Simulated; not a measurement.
# ThSi₂: a line through a two-coordinate scan

Aim: follow the energy of ThSi₂ (P6/mmm, No. 191; 6 atoms in the cell) along one coordinate, amplitude of mode 15 (362 cm⁻¹), with the other held at amplitude of mode 4 (82 cm⁻¹) = 0.000 Å.

Method: DFT PBEsol, scalar-relativistic, plane waves, PAW.

## (1) The starting structure

Symmetry: P6/mmm, No. 191, hexagonal system. Conventional cell: a = 4.093 Å, b = 4.093 Å, c = 4.117 Å, α = 90.00°, β = 90.00°, γ = 120.00°. Th (site symmetry 6/mmm) is surrounded by 12 Si at 3.13 Å. Si (site symmetry -6m2) has 3 Si at 2.36 Å and 6 Th at 3.13 Å as nearest neighbours.

Structure file:

```
Th Si
1.0
     4.09263    0.00000    0.00000
    -2.04631    3.54432    0.00000
     0.00000    0.00000    4.11743
Th Si
1 2
Cartesian
  0.0000 0.0000 0.0000
  0.0000 2.3629 2.0587
  2.0463 1.1814 2.0587
```

It is the result of an earlier relaxation at this level (volume 19.91 Å³/atom; gap on the mesh: none (metal)).

## (2) What is varied

The energy is mapped over two normal modes frozen in (zone-centre modes of the cell shown, which folds in the wave vector (0, 1/2, 1/2) of the primitive cell).

The axes are (1) amplitude of mode 4 (82 cm⁻¹), largest displacement: 11 values from −0.121 Å; (2) amplitude of mode 15 (362 cm⁻¹), largest displacement: 11 values from −0.091 Å.

Nothing else is relaxed (the cell and all other modes fixed). Energies count from the relaxed high-symmetry cell. Points are written as (first, second).

The modes come from a phonon run on the reference cell, made beforehand.

Displacement patterns for an amplitude of 1 (Å):

```csv
atom,x1,y1,z1,x2,y2,z2
Th1,0.000,1.000,0.000,0.000,0.000,-0.031
Th2,0.000,-1.000,0.000,0.000,0.000,0.031
Si3,0.000,0.000,0.572,0.000,1.000,0.000
Si4,0.000,0.000,-0.572,0.000,-1.000,0.000
Si5,0.000,0.000,0.572,0.000,1.000,0.000
Si6,0.000,0.000,-0.572,0.000,-1.000,0.000
```

## (3) The run at (0.000 Å, −0.091 Å)

File input.yaml:

```yaml
crystal:
  lattice:
    - [4.0926264803, 0.0, 0.0]
    - [2.0463132401, -3.5443185001, -4.1174272388]
    - [2.0463132402, 3.5443185001, -4.1174272388]
  atoms:
    - { symbol: Th, position: [1.00034529, 0.99965471, -0.00034529] }
    - { symbol: Th, position: [0.49965471, 0.50034529, 0.50034529] }
    - { symbol: Si, position: [0.25, 0.4295041134, 0.0704958866] }
    - { symbol: Si, position: [0.75, 0.90382922, 0.59617078] }
    - { symbol: Si, position: [0.75, 0.59617078, 0.90382922] }
    - { symbol: Si, position: [0.25, 0.0704958866, 0.4295041134] }
basis:
  ecutwfc: 420
kpoints:
  mp_grid: { grid: [12, 12, 12] }
hamiltonian:
  xc: pbesol
scf:
  occupations: { method: gaussian, width: 0.15 }
output:
  forces: true
  stress: true
  eigenvalues: true
```

Run with:

```console
> dft run input.yaml --threads 4 --pin off --max-ram 10240MiB --backend cpu --events-out ev --progress --plain --runs-dir out
```

The program printed (excerpt; [...] marks lines left out):

```text
Warning: RAYON_NUM_THREADS=4 ignored (pool sized by the plan → 4); use --threads N
[...]
Pseudopotentials: kind: paw
Pseudopotential: Th, paw, valence charge 12, recommended cutoff 420 eV (normal), Th.paw
Pseudopotential: Si, paw, valence charge 4, recommended cutoff 420 eV (normal), Si.paw
Functional definition: PBEsol
[...]
Crystal: 6 atoms, lattice volume = 119.451 Å³
Basis set: ecut = 420 eV, 2373 PW (Γ), exchange–correlation on 60×80×80 points (8 copies of the dense FFT grid, shifted against one another)
Bands: 26, of which v1, the nominal top of the filled ones, is band 20 counted from 1 (19 counted from 0)
Symmetry: 8 space group operations
Space group: Immm (ITA 71), of the structure as read, at distance tolerance 4.9e-5 Å
k-points: 280 of 1728
[...]
SCF iter   1: F=—  HF=-28602.098799 eV  |F-HF|=—  |Δ(HF+E_count)|=         —  Δρ=3.92e-3  dr2=2.52e-2  ethr=1.77e-3  ⟨swp⟩=6.8  Hψ=37644  notcnv=0
[...]
SCF iter   6: F=-28602.091789 eV  HF=-28602.091789 eV  |F-HF|=1.64e-8  |Δ(HF+E_count)|=   1.81e-8  Δρ=2.84e-6  dr2=2.21e-8  ethr=2.50e-10  ⟨swp⟩=10.2  Hψ=37101  notcnv=0
[...]
SCF converged after 6 iterations
Free energy (F): -28602.091789 eV
[...]
E sigma→0 (E₀):  -28602.074167 eV
Entropy (-TS):   -0.035244 eV (-5.874 meV/atom)
Fermi energy:    13.482013 eV
[...]
--- Forces (eV/Å), atoms counted from 1 ---
  atom   1  Th    -0.00000000    -0.00000000    -0.32448754
  atom   2  Th     0.00000000     0.00000000     0.32448754
  atom   3  Si     0.00000000     0.89572326     0.00000000
  atom   4  Si    -0.00000000    -1.81528572    -0.00000000
  atom   5  Si     0.00000000     1.81528572     0.00000000
  atom   6  Si    -0.00000000    -0.89572326    -0.00000000
[...]
--- Stress (GPa, compression-positive) ---
        0.020820       0.000000      -0.000000
        0.000000       2.986622       0.000000
       -0.000000       0.000000       0.095575
  P = ⅓ Tr σ = 1.0343 GPa (10.343 kbar)
--- Band table (eV; the first three rows and the last of 280) ---
  k-point 0: bands = ["-25.8618", "-25.8158", "-4.2831", "-4.2733", "-3.8580", "-3.7346", "-3.6392", "-3.6364", "1.5349", "3.4611", "6.1837", "8.6887", "9.6649", "9.9090", "9.9782", "11.2574", "11.4832", "11.5706", "11.7763", "13.3223", "13.7715", "13.7817", "15.2324", "15.2395", [...]
[...]
```

Run time: 13 s. Hardware: 4 threads of Arm Neoverse V2, shared host; peak memory 0.92 GiB.

That is 236 meV from the zero.

## (4) Grid point (0.000 Å, −0.073 Å)

File input.yaml:

```yaml
crystal:
  lattice:
    - [4.0926264803, 0.0, 0.0]
    - [2.0463132401, -3.5443185001, -4.1174272388]
    - [2.0463132402, 3.5443185001, -4.1174272388]
  atoms:
    - { symbol: Th, position: [1.000276232, 0.999723768, -0.000276232] }
    - { symbol: Th, position: [0.499723768, 0.500276232, 0.500276232] }
    - { symbol: Si, position: [0.25, 0.4269366241, 0.0730633759] }
    - { symbol: Si, position: [0.75, 0.9063967093, 0.5936032907] }
    - { symbol: Si, position: [0.75, 0.5936032907, 0.9063967093] }
    - { symbol: Si, position: [0.25, 0.0730633759, 0.4269366241] }
basis:
  ecutwfc: 420
kpoints:
  mp_grid: { grid: [12, 12, 12] }
hamiltonian:
  xc: pbesol
scf:
  occupations: { method: gaussian, width: 0.15 }
output:
  forces: true
  stress: true
  eigenvalues: true
```

Run with:

```console
> dft run input.yaml --threads 4 --pin off --max-ram 10240MiB --backend cpu --events-out ev --progress --plain --runs-dir out
```

The program printed (excerpt; [...] marks lines left out):

```text
Warning: RAYON_NUM_THREADS=4 ignored (pool sized by the plan → 4); use --threads N
[...]
[... 4 set-up lines as earlier in the session ...]
[...]
Crystal: 6 atoms, lattice volume = 119.451 Å³
Basis set: ecut = 420 eV, 2373 PW (Γ), exchange–correlation on 60×80×80 points (8 copies of the dense FFT grid, shifted against one another)
Bands: 26, of which v1, the nominal top of the filled ones, is band 20 counted from 1 (19 counted from 0)
[... 2 set-up lines as earlier in the session ...]
k-points: 280 of 1728
[...]
SCF iter   1: F=—  HF=-28602.186661 eV  |F-HF|=—  |Δ(HF+E_count)|=         —  Δρ=3.91e-3  dr2=2.54e-2  ethr=1.77e-3  ⟨swp⟩=6.8  Hψ=37683  notcnv=0
[...]
E sigma→0 (E₀):  -28602.162018 eV
Entropy (-TS):   -0.034921 eV (-5.820 meV/atom)
Fermi energy:    13.481669 eV
[...]
--- Forces (eV/Å), atoms counted from 1 ---
  atom   1  Th    -0.00000000    -0.00000000    -0.25780591
  atom   2  Th     0.00000000     0.00000000     0.25780591
  atom   3  Si     0.00000000     0.75883178     0.00000000
  atom   4  Si    -0.00000000    -1.33894433    -0.00000000
  atom   5  Si     0.00000000     1.33894433     0.00000000
  atom   6  Si    -0.00000000    -0.75883178    -0.00000000
[...]
--- Stress (GPa, compression-positive) ---
        0.007855       0.000000       0.000000
        0.000000       1.883741       0.000000
        0.000000       0.000000       0.090103
  P = ⅓ Tr σ = 0.6606 GPa (6.606 kbar)
--- Band table (eV; the first three rows and the last of 280) ---
  k-point 0: bands = ["-25.8590", "-25.8130", "-4.2756", "-4.2709", "-3.8532", "-3.7309", "-3.6351", "-3.6333", "1.5476", "3.4576", "6.2086", "8.7037", "9.6860", "9.9062", "9.9512", "11.2680", "11.4753", "11.5710", "11.7728", "13.3152", "13.7757", "13.7823", "15.2371", "15.2416", [...]
[...]
```

Run time: 12 s. Hardware: 4 threads of Arm Neoverse V2, shared host; peak memory 0.92 GiB.

That is 149 meV from the zero.

## (5) Grid point (0.000 Å, −0.055 Å)

File input.yaml:

```yaml
crystal:
  lattice:
    - [4.0926264803, 0.0, 0.0]
    - [2.0463132401, -3.5443185001, -4.1174272388]
    - [2.0463132402, 3.5443185001, -4.1174272388]
  atoms:
    - { symbol: Th, position: [1.000207174, 0.999792826, -0.000207174] }
    - { symbol: Th, position: [0.499792826, 0.500207174, 0.500207174] }
    - { symbol: Si, position: [0.25, 0.4243691347, 0.0756308653] }
    - { symbol: Si, position: [0.75, 0.9089641987, 0.5910358013] }
    - { symbol: Si, position: [0.75, 0.5910358013, 0.9089641987] }
    - { symbol: Si, position: [0.25, 0.0756308653, 0.4243691347] }
basis:
  ecutwfc: 420
kpoints:
  mp_grid: { grid: [12, 12, 12] }
hamiltonian:
  xc: pbesol
scf:
  occupations: { method: gaussian, width: 0.15 }
output:
  forces: true
  stress: true
  eigenvalues: true
```

Run with:

```console
> dft run input.yaml --threads 4 --pin off --max-ram 10240MiB --backend cpu --events-out ev --progress --plain --runs-dir out
```

The program printed (excerpt; [...] marks lines left out):

```text
Warning: RAYON_NUM_THREADS=4 ignored (pool sized by the plan → 4); use --threads N
[...]
[... 4 set-up lines as earlier in the session ...]
[...]
Crystal: 6 atoms, lattice volume = 119.451 Å³
Basis set: ecut = 420 eV, 2373 PW (Γ), exchange–correlation on 60×80×80 points (8 copies of the dense FFT grid, shifted against one another)
Bands: 26, of which v1, the nominal top of the filled ones, is band 20 counted from 1 (19 counted from 0)
[... 2 set-up lines as earlier in the session ...]
k-points: 280 of 1728
[...]
SCF iter   1: F=—  HF=-28602.252981 eV  |F-HF|=—  |Δ(HF+E_count)|=         —  Δρ=3.90e-3  dr2=2.57e-2  ethr=1.77e-3  ⟨swp⟩=6.8  Hψ=37634  notcnv=0
[...]
E sigma→0 (E₀):  -28602.228326 eV
Entropy (-TS):   -0.034698 eV (-5.783 meV/atom)
Fermi energy:    13.481331 eV
[...]
--- Forces (eV/Å), atoms counted from 1 ---
  atom   1  Th    -0.00000000    -0.00000000    -0.19223916
  atom   2  Th     0.00000000     0.00000000     0.19223916
  atom   3  Si     0.00000000     0.60508906     0.00000000
  atom   4  Si    -0.00000000    -0.92706205    -0.00000000
  atom   5  Si     0.00000000     0.92706205     0.00000000
  atom   6  Si    -0.00000000    -0.60508906    -0.00000000
[...]
--- Stress (GPa, compression-positive) ---
       -0.001841       0.000000      -0.000000
        0.000000       1.034352       0.000000
        0.000000       0.000000       0.086565
  P = ⅓ Tr σ = 0.3730 GPa (3.730 kbar)
--- Band table (eV; the first three rows and the last of 280) ---
  k-point 0: bands = ["-25.8567", "-25.8107", "-4.2698", "-4.2690", "-3.8496", "-3.7279", "-3.6320", "-3.6310", "1.5575", "3.4549", "6.2286", "8.7154", "9.7026", "9.9040", "9.9296", "11.2763", "11.4691", "11.5712", "11.7701", "13.3097", "13.7791", "13.7828", "15.2407", "15.2433", [...]
[...]
```

Wall time 13 s (4 threads of Arm Neoverse V2, shared host); peak memory 0.92 GiB.

Energy on the map's scale: 83 meV.

## (6) Point (0.000 Å, −0.036 Å)

File input.yaml:

```yaml
crystal:
  lattice:
    - [4.0926264803, 0.0, 0.0]
    - [2.0463132401, -3.5443185001, -4.1174272388]
    - [2.0463132402, 3.5443185001, -4.1174272388]
  atoms:
    - { symbol: Th, position: [1.000138116, 0.999861884, -0.000138116] }
    - { symbol: Th, position: [0.499861884, 0.500138116, 0.500138116] }
    - { symbol: Si, position: [0.25, 0.4218016454, 0.0781983546] }
    - { symbol: Si, position: [0.75, 0.911531688, 0.588468312] }
    - { symbol: Si, position: [0.75, 0.588468312, 0.911531688] }
    - { symbol: Si, position: [0.25, 0.0781983546, 0.4218016454] }
basis:
  ecutwfc: 420
kpoints:
  mp_grid: { grid: [12, 12, 12] }
hamiltonian:
  xc: pbesol
scf:
  occupations: { method: gaussian, width: 0.15 }
output:
  forces: true
  stress: true
  eigenvalues: true
```

Run with:

```console
> dft run input.yaml --threads 4 --pin off --max-ram 10240MiB --backend cpu --events-out ev --progress --plain --runs-dir out
```

The program printed (excerpt; [...] marks lines left out):

```text
Warning: RAYON_NUM_THREADS=4 ignored (pool sized by the plan → 4); use --threads N
[...]
[... 4 set-up lines as earlier in the session ...]
[...]
Crystal: 6 atoms, lattice volume = 119.451 Å³
Basis set: ecut = 420 eV, 2373 PW (Γ), exchange–correlation on 60×80×80 points (8 copies of the dense FFT grid, shifted against one another)
Bands: 26, of which v1, the nominal top of the filled ones, is band 20 counted from 1 (19 counted from 0)
[... 2 set-up lines as earlier in the session ...]
k-points: 280 of 1728
[...]
SCF iter   1: F=—  HF=-28602.299294 eV  |F-HF|=—  |Δ(HF+E_count)|=         —  Δρ=3.89e-3  dr2=2.58e-2  ethr=1.77e-3  ⟨swp⟩=6.8  Hψ=37543  notcnv=0
[...]
E sigma→0 (E₀):  -28602.274618 eV
Entropy (-TS):   -0.034541 eV (-5.757 meV/atom)
Fermi energy:    13.481037 eV
[...]
--- Forces (eV/Å), atoms counted from 1 ---
  atom   1  Th    -0.00000000    -0.00000000    -0.12761658
  atom   2  Th     0.00000000     0.00000000     0.12761658
  atom   3  Si     0.00000000     0.43059456     0.00000000
  atom   4  Si    -0.00000000    -0.57133490    -0.00000000
  atom   5  Si     0.00000000     0.57133490     0.00000000
  atom   6  Si    -0.00000000    -0.43059456    -0.00000000
[...]
--- Stress (GPa, compression-positive) ---
       -0.008957       0.000000      -0.000000
        0.000000       0.432756       0.000000
        0.000000       0.000000       0.084355
  P = ⅓ Tr σ = 0.1694 GPa (1.694 kbar)
--- Band table (eV; the first three rows and the last of 280) ---
  k-point 0: bands = ["-25.8551", "-25.8092", "-4.2676", "-4.2656", "-3.8469", "-3.7259", "-3.6297", "-3.6293", "1.5645", "3.4529", "6.2432", "8.7237", "9.7146", "9.9024", "9.9140", "11.2824", "11.4646", "11.5714", "11.7682", "13.3056", "13.7815", "13.7832", "15.2433", "15.2445", [...]
[...]
```

Run time: 13 s. Hardware: 4 threads of Arm Neoverse V2, shared host; peak memory 0.92 GiB.

That is 36 meV from the zero.

## (7) The same system, input altered

Edit input.yaml of step 6 so:

```diff
@@ -15,3 +15,3 @@
 kpoints:
-  mp_grid: { grid: [12, 12, 12] }
+  mp_grid: { grid: [0, 12, 12] }
 hamiltonian:
@@ -20,5 +20,6 @@
   occupations: { method: gaussian, width: 0.15 }
+  max_iter: 80
 output:
   forces: true
+  eigenvalues: true
   stress: true
-  eigenvalues: true
```

Run with:

```console
> dft run input.yaml --threads 4 --pin off --max-ram 10240MiB --backend cpu --events-out ev --progress --plain --runs-dir out
```

The program printed:

```text
Error: invalid value for `kpoints.mp_grid.grid`: each dimension must be in 1..=255
```

Wall time 0.13 s (4 threads of Arm Neoverse V2, shared host); peak memory 0.089 GiB.

## (8) What went wrong

The program refused the input before any cycle. Its message: «invalid value for `kpoints.mp_grid.grid`: each dimension must be in 1..=255»

The suspect setting: kpoints.mp_grid.grid is [0, 12, 12]. The mesh can't be built from what was typed.

The cure: set kpoints.mp_grid.grid to [12, 12, 12].

## (9) The run at (0.000 Å, −0.018 Å)

File input.yaml:

```yaml
crystal:
  lattice:
    - [4.0926264803, 0.0, 0.0]
    - [2.0463132401, -3.5443185001, -4.1174272388]
    - [2.0463132402, 3.5443185001, -4.1174272388]
  atoms:
    - { symbol: Th, position: [1.000069058, 0.999930942, -6.9058e-05] }
    - { symbol: Th, position: [0.499930942, 0.500069058, 0.500069058] }
    - { symbol: Si, position: [0.25, 0.419234156, 0.080765844] }
    - { symbol: Si, position: [0.75, 0.9140991774, 0.5859008226] }
    - { symbol: Si, position: [0.75, 0.5859008226, 0.9140991774] }
    - { symbol: Si, position: [0.25, 0.080765844, 0.419234156] }
basis:
  ecutwfc: 420
kpoints:
  mp_grid: { grid: [12, 12, 12] }
hamiltonian:
  xc: pbesol
scf:
  occupations: { method: gaussian, width: 0.15 }
output:
  forces: true
  stress: true
  eigenvalues: true
```

Run with:

```console
> dft run input.yaml --threads 4 --pin off --max-ram 10240MiB --backend cpu --events-out ev --progress --plain --runs-dir out
```

The program printed (excerpt; [...] marks lines left out):

```text
Warning: RAYON_NUM_THREADS=4 ignored (pool sized by the plan → 4); use --threads N
[...]
[... 4 set-up lines as earlier in the session ...]
[...]
Crystal: 6 atoms, lattice volume = 119.451 Å³
Basis set: ecut = 420 eV, 2373 PW (Γ), exchange–correlation on 60×80×80 points (8 copies of the dense FFT grid, shifted against one another)
Bands: 26, of which v1, the nominal top of the filled ones, is band 20 counted from 1 (19 counted from 0)
[... 2 set-up lines as earlier in the session ...]
k-points: 280 of 1728
[...]
SCF iter   1: F=—  HF=-28602.326578 eV  |F-HF|=—  |Δ(HF+E_count)|=         —  Δρ=3.88e-3  dr2=2.59e-2  ethr=1.77e-3  ⟨swp⟩=6.9  Hψ=37591  notcnv=0
[...]
E sigma→0 (E₀):  -28602.301971 eV
Entropy (-TS):   -0.034442 eV (-5.740 meV/atom)
Fermi energy:    13.480832 eV
[...]
--- Forces (eV/Å), atoms counted from 1 ---
  atom   1  Th    -0.00000000    -0.00000000    -0.06364573
  atom   2  Th     0.00000000     0.00000000     0.06364573
  atom   3  Si     0.00000000     0.23093408     0.00000000
  atom   4  Si    -0.00000000    -0.26420231    -0.00000000
  atom   5  Si     0.00000000     0.26420231     0.00000000
  atom   6  Si    -0.00000000    -0.23093408    -0.00000000
[...]
--- Stress (GPa, compression-positive) ---
       -0.013466       0.000000       0.000000
        0.000000       0.074081       0.000000
        0.000000       0.000000       0.083117
  P = ⅓ Tr σ = 0.0479 GPa (0.479 kbar)
--- Band table (eV; the first three rows and the last of 280) ---
  k-point 0: bands = ["-25.8542", "-25.8082", "-4.2668", "-4.2632", "-3.8453", "-3.7246", "-3.6284", "-3.6283", "1.5687", "3.4517", "6.2521", "8.7287", "9.7218", "9.9014", "9.9044", "11.2860", "11.4618", "11.5716", "11.7670", "13.3032", "13.7829", "13.7834", "15.2449", "15.2452", [...]
[...]
```

Run time: 13 s. Hardware: 4 threads of Arm Neoverse V2, shared host; peak memory 0.92 GiB.

On the map this point reads 9 meV.

## (10) Changing settings: ecutwfc 400 eV, occupations.method tetrahedron_uncorrected, eigensolver.kind davidson, width left to its default

Edit input.yaml of step 9 so:

```diff
@@ -13,3 +13,3 @@
 basis:
-  ecutwfc: 420
+  ecutwfc: "400 eV"
 kpoints:
@@ -19,6 +19,7 @@
 scf:
-  occupations: { method: gaussian, width: 0.15 }
+  occupations: { method: tetrahedron_uncorrected }
+  eigensolver: { kind: davidson }
 output:
   forces: true
+  eigenvalues: true
   stress: true
-  eigenvalues: true
```

Run with:

```console
> dft run input.yaml --threads 4 --pin off --max-ram 10240MiB --backend cpu --events-out ev --progress --plain --runs-dir out
```

The program printed (excerpt; [...] marks lines left out):

```text
Warning: basis.ecutwfc = 400 eV is below the records' recommended 420 eV, and the density's cutoff is lower with it unless basis.ecutrho_ratio is high enough to keep the records' density cutoff: compare with a run at a higher cutoff
Warning: RAYON_NUM_THREADS=4 ignored (pool sized by the plan → 4); use --threads N
[...]
[... 4 set-up lines as earlier in the session ...]
[...]
davidson cushion auto → on  (no smearing: the cushion is to keep the highest requested band from converging to the state above it; pin scf.eigensolver.cushion to override)
Crystal: 6 atoms, lattice volume = 119.451 Å³
Basis set: ecut = 400 eV, 2165 PW (Γ), exchange–correlation on 54×80×80 points (8 copies of the dense FFT grid, shifted against one another)
Bands: 26, of which v1, the nominal top of the filled ones, is band 20 counted from 1 (19 counted from 0)
[...]
SCF converged after 7 iterations
Free energy (F): -28602.266653 eV
[...]
E sigma→0 (E₀):  -28602.266653 eV
Entropy (-TS):   -0.000021 eV (-0.004 meV/atom)
Fermi energy:    13.491010 eV
[...]
--- Forces (eV/Å), atoms counted from 1 ---
  atom   1  Th    -0.00000000    -0.00000000    -0.04846385
  atom   2  Th     0.00000000     0.00000000     0.04846385
  atom   3  Si     0.00000000     0.22317851     0.00000000
  atom   4  Si    -0.00000000    -0.25194201    -0.00000000
  atom   5  Si     0.00000000     0.25194201     0.00000000
  atom   6  Si    -0.00000000    -0.22317851    -0.00000000
[...]
--- Stress (GPa, compression-positive) ---
       -0.096941       0.000000       0.000000
        0.000000       0.230132       0.000000
        0.000000       0.000000       0.052123
  P = ⅓ Tr σ = 0.0618 GPa (0.618 kbar)
--- Band table (eV; the first three rows and the last of 280) ---
  k-point 0: bands = ["-25.8520", "-25.8060", "-4.2654", "-4.2611", "-3.8433", "-3.7238", "-3.6275", "-3.6267", "1.5687", "3.4512", "6.2530", "8.7291", "9.7213", "9.9010", "9.9047", "11.2862", "11.4616", "11.5710", "11.7664", "13.3037", "13.7842", "13.7849", "15.2467", "15.2468", [...]
[...]
```

Wall time 18 s (4 threads of Arm Neoverse V2, shared host); peak memory 0.8 GiB.

```csv
run,ending,energy change,pressure (GPa),gap (eV),force (eV/Å),cycles,time
step 9,converged,0,0.0,0.00,0.26,6,13 s
variant,converged,+5.9 meV/atom (σ→0),0.1,0.00,0.25,7,18 s
```

Changing the cutoff, smearing and solver moves the energy by +5.9 meV/atom (σ→0 values). The log warns that the cutoff is under what these potentials recommend, so the shift holds truncation error. These settings are too coarse to quote as the system's properties.

## (11) The line in numbers

| amplitude of mode 15 (362 cm⁻¹), largest displacement (Å) | step | energy (meV) | slope (meV per Å) | pressure (GPa) | largest force on an atom (eV/Å) |
| --- | --- | --- | --- | --- | --- |
| −0.091 | 3 | 236 | −5442 | 1.03 | 1.81 |
| −0.073 | 4 | 149 | −4212 | 0.66 | 1.34 |
| −0.055 | 5 | 83 | −3076 | 0.37 | 0.93 |
| −0.036 | 6 | 36 | −2012 | 0.17 | 0.57 |
| −0.018 | 9 | 9 | −994 | 0.05 | 0.26 |
| 0.000 | – | 0 | 0 | 0.01 | 0.00 |
| 0.018 | – | 9 | 994 | 0.05 | 0.26 |
| 0.036 | – | 36 | 2012 | 0.17 | 0.57 |
| 0.055 | – | 83 | 3076 | 0.37 | 0.93 |
| 0.073 | – | 149 | 4212 | 0.66 | 1.34 |
| 0.091 | – | 236 | 5442 | 1.03 | 1.81 |

Energies count from the relaxed high-symmetry cell. Rows without a step come from runs not printed here or follow by symmetry. Slopes come from the forces and the stress, not from differences of energies.

```csv
run,outcome
"step 7, run with mp_grid.grid [0, 12, 12] (against step 6)",refused
"step 10, run with ecutwfc 400 eV, occupations.method tetrahedron_uncorrected, eigensolver.kind davidson, width left to its default (against step 9)",+5.9 meV/atom
```

**Reading.** The lowest point of the line is at 0.000 Å, 0 meV from the zero. A fit to energies and slopes at the lowest point and its two neighbours puts the minimum at 0.0000 Å, with a curvature of about 54000 meV per Å². The highest point, at −0.091 Å, lies 236 meV above the lowest. This is one cut through a surface in two coordinates; it holds the map's lowest point. With the other coordinates free, the energies away from the reference would be the same or lower. These runs have no spin-orbit coupling; with Th it would split and shift bands.
